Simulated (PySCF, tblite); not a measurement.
# C2H7F3SeSi2: geometry, infrared bands and NMR shifts

Wanted: the infrared bands and NMR shifts of C2H7F3SeSi2 (`FC(F)(F)[Se]C([SiH3])[SiH3]`), by calculation.

Computed with tblite 0.8.0 and PySCF 2.14.0, with density-fitted response routines of our own, on a single molecule in the gas phase. Atoms count from 0, in the outputs and in this text.

**1. The starting structure**

15 atoms, charge 0, multiplicity 1; geometry from: force field or distance geometry start.

Bonds of the start (Å): F0–C1 1.40, C1–F2 1.37, C1–F3 1.39, C1–Se4 1.94, Se4–C5 1.93, C5–Si6 1.86, C5–Si7 1.86, C5–H8 1.13, Si6–H9 1.46, Si6–H10 1.47, Si6–H11 1.49, Si7–H12 1.47, Si7–H13 1.48, Si7–H14 1.46.

**2. Geometry optimisation with GFN2-xTB**

The job: settings as JSON, then the geometry in Å.

```
{"job": {"kind": "relax", "xc": "GFN2-xTB", "basis": "xTB"}, "charge": 0, "multiplicity": 1}
F      3.133800     1.289300     0.447900
C      2.680100     0.223000    -0.331700
F      3.651500    -0.261300    -1.170500
F      2.404000    -0.759800     0.609800
Se     1.041500     0.733500    -1.242800
C     -0.390900     0.256800    -0.041500
Si    -1.951700     1.215700    -0.364700
Si    -0.768900    -1.553700    -0.274900
H     -0.047400     0.469200     1.010100
H     -2.872300     0.527700    -1.269400
H     -1.649300     2.576000    -0.817100
H     -2.659700     1.299300     0.941300
H      0.326500    -2.166300    -1.031100
H     -2.014000    -1.725800    -1.061100
H     -0.887400    -2.115500     1.068000
```

On the command line:

```
$ OMP_NUM_THREADS=1 python probes_run.py task.json out
```

This one command runs all jobs of the session in turn.

Standard output:

```text
step      E/eV     max force
  0    -779.66028    2.105
  1    -779.91019    1.138
  2    -779.98956    0.714
  3    -780.01828    0.552
  4    -780.05091    0.321
  5    -780.06007    0.312
  6    -780.08129    0.316
  7    -780.09261    0.289
  8    -780.10270    0.190
  9    -780.10977    0.241
 10    -780.11578    0.220
 11    -780.12043    0.209
 12    -780.12543    0.163
 13    -780.13061    0.228
 14    -780.13510    0.236
 15    -780.13819    0.177
 16    -780.14027    0.097
 17    -780.14198    0.158
 18    -780.14399    0.179
 19    -780.14622    0.133
 20    -780.14810    0.117
 21    -780.14948    0.095
 22    -780.15077    0.135
 23    -780.15223    0.158
 24    -780.15370    0.117
 25    -780.15488    0.085
 26    -780.15575    0.070
 27    -780.15657    0.099
 28    -780.15748    0.111
 29    -780.15832    0.077
 30    -780.15895    0.063
 31    -780.15952    0.057
 32    -780.16024    0.088
 33    -780.16098    0.090
 34    -780.16152    0.059
 35    -780.16186    0.040
 36    -780.16220    0.053
 37    -780.16280    0.088
 38    -780.16386    0.112
 39    -780.16531    0.117
 40    -780.16647    0.072
 41    -780.16716    0.057
 42    -780.16773    0.057
 43    -780.16849    0.075
 44    -780.16983    0.117
 45    -780.17183    0.163
 46    -780.17417    0.175
 47    -780.17650    0.141
 48    -780.17853    0.117
 49    -780.18046    0.150
 50    -780.18287    0.202
 51    -780.18526    0.302
 52    -780.18842    0.246
 53    -780.19215    0.123
 54    -780.19589    0.133
 55    -780.19802    0.108
 56    -780.20050    0.109
 57    -780.20218    0.097
 58    -780.20365    0.156
 59    -780.20602    0.128
 60    -780.20898    0.125
 61    -780.21038    0.109
 62    -780.21138    0.071
 63    -780.21233    0.071
 64    -780.21330    0.077
 65    -780.21415    0.071
 66    -780.21492    0.066
 67    -780.21564    0.082
 68    -780.21649    0.078
 69    -780.21742    0.080
 70    -780.21829    0.095
 71    -780.21907    0.097
 72    -780.22022    0.080
 73    -780.22118    0.078
 74    -780.22196    0.066
 75    -780.22249    0.052
 76    -780.22305    0.065
 77    -780.22380    0.076
 78    -780.22477    0.090
 79    -780.22575    0.079
 80    -780.22678    0.079
 81    -780.22762    0.055
 82    -780.22819    0.044
 83    -780.22848    0.052
 84    -780.22874    0.042
 85    -780.22902    0.035
 86    -780.22941    0.045
 87    -780.22995    0.072
 88    -780.23061    0.087
 89    -780.23117    0.064
 90    -780.23153    0.045
 91    -780.23181    0.051
 92    -780.23219    0.057
 93    -780.23299    0.088
 94    -780.23417    0.109
 95    -780.23555    0.099
 96    -780.23687    0.067
 97    -780.23783    0.058
 98    -780.23841    0.054
 99    -780.23892    0.061
100    -780.23942    0.054
101    -780.23991    0.077
102    -780.24036    0.047
103    -780.24087    0.036
104    -780.24122    0.048
105    -780.24170    0.066
106    -780.24214    0.051
107    -780.24251    0.049
108    -780.24282    0.037
109    -780.24309    0.043
110    -780.24336    0.050
111    -780.24379    0.054
112    -780.24449    0.071
113    -780.24537    0.081
114    -780.24605    0.086
115    -780.24665    0.040
116    -780.24700    0.018
117    -780.24714    0.024
118    -780.24725    0.034
119    -780.24737    0.023
120    -780.24750    0.019
121    -780.24757    0.020
122    -780.24764    0.024
123    -780.24770    0.023
124    -780.24779    0.021
125    -780.24789    0.024
126    -780.24799    0.020
127    -780.24805    0.020
128    -780.24808    0.018
129    -780.24811    0.018
130    -780.24816    0.019
131    -780.24823    0.024
132    -780.24834    0.043
133    -780.24850    0.055
134    -780.24870    0.051
135    -780.24891    0.032
136    -780.24908    0.037
137    -780.24924    0.033
138    -780.24944    0.041
139    -780.24972    0.051
140    -780.25001    0.065
141    -780.25042    0.049
142    -780.25081    0.043
143    -780.25103    0.034
144    -780.25126    0.050
145    -780.25154    0.049
146    -780.25179    0.029
147    -780.25198    0.027
148    -780.25205    0.021
149    -780.25212    0.026
150    -780.25219    0.023
151    -780.25227    0.030
152    -780.25239    0.027
153    -780.25250    0.035
154    -780.25267    0.031
155    -780.25290    0.035
156    -780.25313    0.026
157    -780.25297    0.085
158    -780.25334    0.025
159    -780.25340    0.018
160    -780.25353    0.036
161    -780.25364    0.030
162    -780.25417    0.033
163    -780.25031    0.323
164    -780.25487    0.062
165    -780.25548    0.057
166    -780.24883    0.422
167    -780.25615    0.045
168    -780.25674    0.043
169    -780.25044    0.526
170    -780.25768    0.046
171    -780.25839    0.062
172    -780.25153    0.554
173    -780.25945    0.069
174    -780.26013    0.084
175    -780.25821    0.395
176    -780.26142    0.094
177    -780.26198    0.105
178    -780.26281    0.208
179    -780.26358    0.118
180    -780.26432    0.059
181    -780.26550    0.071
182    -780.26628    0.079
183    -780.26670    0.063
184    -780.26737    0.062
185    -780.26770    0.053
186    -780.26796    0.031
187    -780.26808    0.037
188    -780.26827    0.041
189    -780.26865    0.035
190    -780.26890    0.036
191    -780.26909    0.029
192    -780.26926    0.043
193    -780.26946    0.043
194    -780.26971    0.073
195    -780.26988    0.044
196    -780.27008    0.047
197    -780.27020    0.045
198    -780.27030    0.030
199    -780.27042    0.032
200    -780.27090    0.039
201    -780.27124    0.044
202    -780.27168    0.043
203    -780.27199    0.041
204    -780.27232    0.051
205    -780.27277    0.050
206    -780.27331    0.057
207    -780.27374    0.046
208    -780.27404    0.051
209    -780.27423    0.039
210    -780.27437    0.023
211    -780.27449    0.025
212    -780.27455    0.023
213    -780.27463    0.027
214    -780.27470    0.022
215    -780.27477    0.017
216    -780.27483    0.018
217    -780.27490    0.028
218    -780.27498    0.035
219    -780.27505    0.027
220    -780.27510    0.015
221    -780.27512    0.009
```

Step by step: (not every step is listed)

```
step  energy from step 0 (eV)  largest force (eV/Å)
   0                   0.0000                2.1051
   1                  -0.2499                1.1384
   2                  -0.3293                0.7144
   3                  -0.3580                0.5516
   4                  -0.3906                0.3209
   5                  -0.3998                0.3125
   6                  -0.4210                0.3165
   7                  -0.4323                0.2892
   8                  -0.4424                0.1899
  28                  -0.4972                0.1109
  48                  -0.5183                0.1167
  68                  -0.5562                0.0782
  88                  -0.5703                0.0871
 108                  -0.5825                0.0369
 128                  -0.5878                0.0180
 148                  -0.5918                0.0215
 168                  -0.5965                0.0426
 188                  -0.6080                0.0408
 208                  -0.6138                0.0506
 216                  -0.6146                0.0184
 217                  -0.6146                0.0282
 218                  -0.6147                0.0348
 219                  -0.6148                0.0275
 220                  -0.6148                0.0149
 221                  -0.6148                0.0093
```

Distances of close pairs at the start and the end, largest changes first:

```
   bond  before (Å)  after (Å)  change (Å)
  F0–C1       1.397      1.335      -0.062
 C5–Si6       1.860      1.918      +0.058
 C5–Si7       1.864      1.916      +0.052
  C1–F3       1.389      1.337      -0.052
 Se4–C5       1.929      1.971      +0.042
  C1–F2       1.372      1.331      -0.041
  C5–H8       1.126      1.093      -0.034
Si6–H11       1.488      1.463      -0.025
```

The next job starts from the end point, and lists it.

**3. Vibrational analysis with GFN2-xTB**

The job: settings as JSON, then the geometry in Å.

```
{"job": {"kind": "ir", "xc": "GFN2-xTB", "basis": "xTB"}, "charge": 0, "multiplicity": 1}
F      2.548627     0.005872     0.647396
C      2.475588     0.005178    -0.685702
F      3.572088     0.595436    -1.154853
F      2.512419    -1.272106    -1.079074
Se     0.888579     0.958415    -1.322847
C     -0.391925     0.373517     0.056752
Si    -2.001622     1.347305    -0.316356
Si    -0.574898    -1.533189     0.109678
H      0.018821     0.739936     1.000875
H     -2.529013     0.907466    -1.608209
H     -1.694920     2.779729    -0.352834
H     -2.930473     1.041435     0.771843
H      0.614655    -2.132863     0.711497
H     -0.773703    -2.002285    -1.259212
H     -1.738636    -1.805858     0.953480
```

Standard output:

```text
mode    cm-1     km/mol
  1      31.5      0.02
  2      49.0      0.19
  3      81.0      0.97
  4     100.3      0.47
  5     124.5      0.07
  6     147.5      2.16
  7     164.6      0.60
  8     210.9      0.74
  9     242.4      0.43
 10     250.3      2.01
 11     298.6     24.31
 12     431.9     10.58
 13     466.0     10.04
 14     471.9     11.75
 15     510.5     16.06
 16     522.3      6.42
 17     527.9      5.85
 18     630.6    141.65
 19     645.4     27.64
 20     705.7     68.07
 21     744.2     39.80
 22     754.9    158.23
 23     764.9    449.95
 24     768.4    228.09
 25     784.4    293.56
 26     804.9    271.76
 27     817.7     88.22
 28    1017.5    258.90
 29    1047.1    247.18
 30    1053.4    125.72
 31    1074.9    273.25
 32    1100.6      9.01
 33    2250.8    203.34
 34    2264.9      8.42
 35    2270.4    139.54
 36    2279.7    488.07
 37    2286.4    203.71
 38    2297.7    438.31
 39    2919.6     18.53
```

Hardware: 1 thread of Arm Neoverse N1, shared host.

The strongest bands and the atoms that carry them (share of the mass-weighted mode):

```
cm⁻¹  km/mol                                  atoms
 765   449.9  H13 21 %, H9 19 %, H12 18 %, H10 16 %
 784   293.6  H10 22 %, H9 20 %, H12 16 %, H13 10 %
 805   271.8  C5 27 %, H12 21 %, H14 19 %, Si7 12 %
1018   258.9                       C1 62 %, F3 23 %
1047   247.2              C1 44 %, H8 30 %, F0 12 %
1075   273.2                       C1 69 %, F2 24 %
2280   488.1                     H11 44 %, H14 43 %
2298   438.3                               H13 82 %
```

**4. Nuclear shieldings: PBE0/pcSseg-1**

Same as in step 3 but for these lines:

```diff
@@ -1,2 +1,2 @@
-{"job": {"kind": "ir", "xc": "GFN2-xTB", "basis": "xTB"}, "charge": 0, "multiplicity": 1}
+{"job": {"kind": "nmr", "xc": "PBE0", "basis": "pcSseg-1"}, "charge": 0, "multiplicity": 1}
 F      2.548627     0.005872     0.647396
```

Level: GIAO PBE0/pcSseg-1 NMR shielding, non-relativistic, gas phase.

Standard output:

```text
coarse grid: 63720 points
cycle   1  E = -3359.1114273668  dE = -1.678e-01  |g| = 1.104e+00  |ddm| = 3.603e+00
cycle   2  E = -3358.9227333465  dE =  1.887e-01  |g| = 1.472e+00  |ddm| = 1.182e+00
cycle   3  E = -3359.2574902199  dE = -3.348e-01  |g| = 1.798e-01  |ddm| = 8.388e-01
cycle   4  E = -3359.2625162967  dE = -5.026e-03  |g| = 5.418e-02  |ddm| = 1.621e-01
cycle   5  E = -3359.2629914440  dE = -4.751e-04  |g| = 2.016e-02  |ddm| = 6.180e-02
cycle   6  E = -3359.2630877483  dE = -9.630e-05  |g| = 3.150e-03  |ddm| = 1.845e-02
cycle   7  E = -3359.2630891258  dE = -1.378e-06  |g| = 1.350e-03  |ddm| = 4.300e-03
final grid: 131760 points
cycle   8  E = -3359.2630474697  dE =  3.720e-07  |g| = 1.976e-03  |ddm| = 4.085e-03
cycle   9  E = -3359.2630463946  dE =  1.075e-06  |g| = 3.003e-03  |ddm| = 4.979e-03
cycle  10  E = -3359.2630483389  dE = -1.944e-06  |g| = 2.129e-04  |ddm| = 2.850e-03
cycle  11  E = -3359.2630483496  dE = -1.061e-08  |g| = 2.962e-05  |ddm| = 2.185e-04
cycle  12  E = -3359.2630483498  dE = -2.128e-10  |g| = 5.456e-06  |ddm| = 3.640e-05
converged SCF energy = -3359.2630483498

GIAO shielding tensors (ppm)
atom      isotropic    diamagn.    paramagn.     s11        s22        s33       span
  0 F      220.256     477.135    -256.879    134.605    214.918    311.245    176.640
  1 C       41.058     244.464    -203.406     22.000     42.932     58.241     36.241
  2 F      224.304     467.942    -243.638    146.433    209.261    317.218    170.785
  3 F      203.626     474.924    -271.298    133.670    169.181    308.027    174.357
  4 Se    1273.869    2998.817   -1724.948    733.938   1179.087   1908.583   1174.645
  5 C      180.451     257.888     -77.437    159.893    180.449    201.011     41.117
  6 Si     417.072     879.351    -462.279    381.500    401.977    467.738     86.238
  7 Si     409.309     880.278    -470.969    372.484    392.917    462.526     90.042
  8 H       29.527      33.123      -3.597     23.344     28.146     37.090     13.746
  9 H       27.754      28.699      -0.944     23.981     26.095     33.186      9.205
 10 H       27.501      28.482      -0.981     23.094     25.945     33.463     10.370
 11 H       27.427      28.603      -1.176     23.464     25.147     33.669     10.206
 12 H       27.263      29.855      -2.592     22.750     27.412     31.627      8.877
 13 H       27.577      29.560      -1.983     24.515     25.747     32.470      7.955
 14 H       27.437      29.663      -2.225     23.121     25.368     33.823     10.703
```

It took 94 s on 1 thread of Arm Neoverse N1, shared host; peak memory 1 GiB.

Shifts follow as δ = σ(reference) − σ, with reference shieldings (ppm) from runs at the same level and on the same kind of geometry: 1H TMS 31.72, 13C TMS 186.9, 29Si TMS 349.2, 19F CFCl3 170.9, 77Se Me2Se 1758. The references are single molecules in the gas phase, so shifts against H2O, NH3, PH3, H3PO4 or CFCl3 are not on the usual liquid scales and can be off by tens of ppm. Atoms listed in one row are averaged.

```
                      atoms                                  environment  σ (ppm)  δ (ppm)
                         C1                                   CF3 carbon     41.1    145.9
                         C5                 sp3 CH bonded to Se and 2 Si    180.5      6.5
H9, H10, H11, H12, H13, H14            hydrogen on a silicon bonded to C    27.49     4.22
                         H8  hydrogen on an sp3 CH bonded to Se and 2 Si    29.53     2.19
                 F0, F2, F3                      fluorine of a CF3 group    216.1    -45.1
                        Se4                       selenium bonded to 2 C     1274      484
                   Si6, Si7                     silicon bonded to C, 3 H    413.2    -64.0
```

Charges from the same density, by scheme (e):

```
     atoms  Mulliken    IAO  Hirshfeld  ESP fit
F0, F2, F3     -0.25  -0.27      -0.09    -0.11
        C1      0.72   0.67       0.23     0.29
       Se4     -0.04   0.16       0.05    -0.06
        C5     -0.87  -0.76      -0.21    -0.54
  Si6, Si7      0.54   0.60       0.30     0.43
```

Mayer bond orders: F0–C1 0.99, C1–F2 1.01, C1–F3 0.99, C1–Se4 0.99, Se4–C5 1.01, C5–Si6 0.83, C5–Si7 0.81.

Orbitals, density, ELF and potential are computed afterwards from the orbital file.

Frontier orbitals at PBE0/pcSseg-1, with the share of their density that lies nearest to each atom:

```
orbital  energy (eV)                           lies on
   HOMO        -7.06                          Se4 77 %
   LUMO        -0.81  Se4 39 %; C1, C5 about 11 % each
```

ELF in a plane through or near 5 of the atoms.

Ten even steps from ' ' (0.00) to '@' (1.00):
```
                                                        
                                                        
                                                        
                    --******..    ==@@@@%%--            
          ..::..    ++%%%%%%--    %%@@@@@@%%..          
        ::**####..  **@@@@@@++  ..@@@@@@@@%%::          
      ..++%%##%%::..++##**##++  ..%%@@@@@@**..          
      ::##%%++##==**##--::--==--==..::....::..          
      ..----==--##==%%====######@@..####..++==..        
            ..==..--++::==##--==@@++....++%%##--        
          --++**++::    ::**%%%%##++::==##%%##==        
        ..==####**::    ::**%%%%++..  ..==**++::        
          ..--==--    **==..**..--::                    
                    %%@@%%..%%..%%@@##..                
                  ++@@@@@@--  **@@@@@@**                
                  ++%%%%##----##@@@@@@**                
                    ----::....==##%%##::                
                                ....                    
                                                        
                                                        
```
The map spans 11.9 Å across and 10.0 Å up, centred on the molecule. Atoms in the plane (x, y in Å): C1 (-2.4, 0.7), F2 (-3.4, 1.6), Si6 (2.3, 0.8), Si7 (0.2, -1.7), H10 (2.3, 2.3).

log10 of the density (e/Å³) in the same plane.

Ten even steps from ' ' (-4.0) to '@' (1.7):
```
                                                        
                                  ........              
                  ....::::::......::::::::....          
        ..::::::::::----==----::----====----::..        
      ..--======----====++====----==++++====--::..      
    ..--++******++==++******++====++******==--::..      
    ::==**##%%##**++****##**++++++********++==::..      
    ::==**##%%####****######**++++**####**++==--::..    
    ..--++****##@@##********####****@@@@**++++--::..    
      ::==++**######**++****######**####****++==::..    
      ::--++**####**++==++**####**++++++++++==--::..    
      ..--++**##**++====++********++==========--::..    
        ::==++++++====++**##@@**++++==------::::..      
          ::------==++****##@@##**++==--::::....        
            ..::--==++**************++--::....          
              ..::--====++++++++++++==--::..            
                ..::----============--::::..            
                  ....::::::::::::::::....              
                      ................                  
                                                        
```
The map spans 11.9 Å across and 10.0 Å up, centred on the molecule. Atoms in the plane (x, y in Å): C1 (-2.4, 0.7), F2 (-3.4, 1.6), Si6 (2.3, 0.8), Si7 (0.2, -1.7), H10 (2.3, 2.3).

On the surface of density 0.002 e/bohr³ the electrostatic potential runs from -0.58 V near Se4 to 1.34 V near H9.

**5. Outcome**

| quantity | value |
| --- | --- |
| strongest single infrared mode (GFN2-xTB) | 2280 cm⁻¹, 488 km/mol |
| zero-point energy (GFN2-xTB) | 48.5 kcal/mol |
| 13C shifts against TMS (PBE0/pcSseg-1) | 145.9, 6.5 ppm |
| 1H shifts against TMS (PBE0/pcSseg-1, means over atoms taken as alike) | 4.22, 2.19 ppm |
| 19F shifts against CFCl3 (PBE0/pcSseg-1, means over atoms taken as alike) | -45.1 ppm |
| 77Se shifts against Me2Se (PBE0/pcSseg-1) | 484 ppm |
| 29Si shifts against TMS (PBE0/pcSseg-1, means over atoms taken as alike) | -64.0 ppm |
| surface potential, least and greatest | -0.58 V and 1.34 V |

Relaxing lowered the energy by 0.615 eV in 221 steps; the close pair that moved most is F0–C1, from 1.397 to 1.335 Å. All 39 modes are real, so the xTB geometry is a minimum. The strongest single mode, at 2280 cm⁻¹, moves mainly H11 and H14. Unscaled tight-binding wavenumbers are off by several per cent, some by more. Its intensities can rank the bands wrongly. At PBE0/pcSseg-1: The widest tensor belongs to Se4: span 1175 ppm, with a paramagnetic part of -1725 ppm. By nearest atom (PBE0/pcSseg-1), the HOMO sits on Se4 77 % and the LUMO on Se4 39 %; C1, C5 about 11 % each. Spin-orbit coupling is left out, which matters for shieldings and couplings at and beside the heavy atoms.
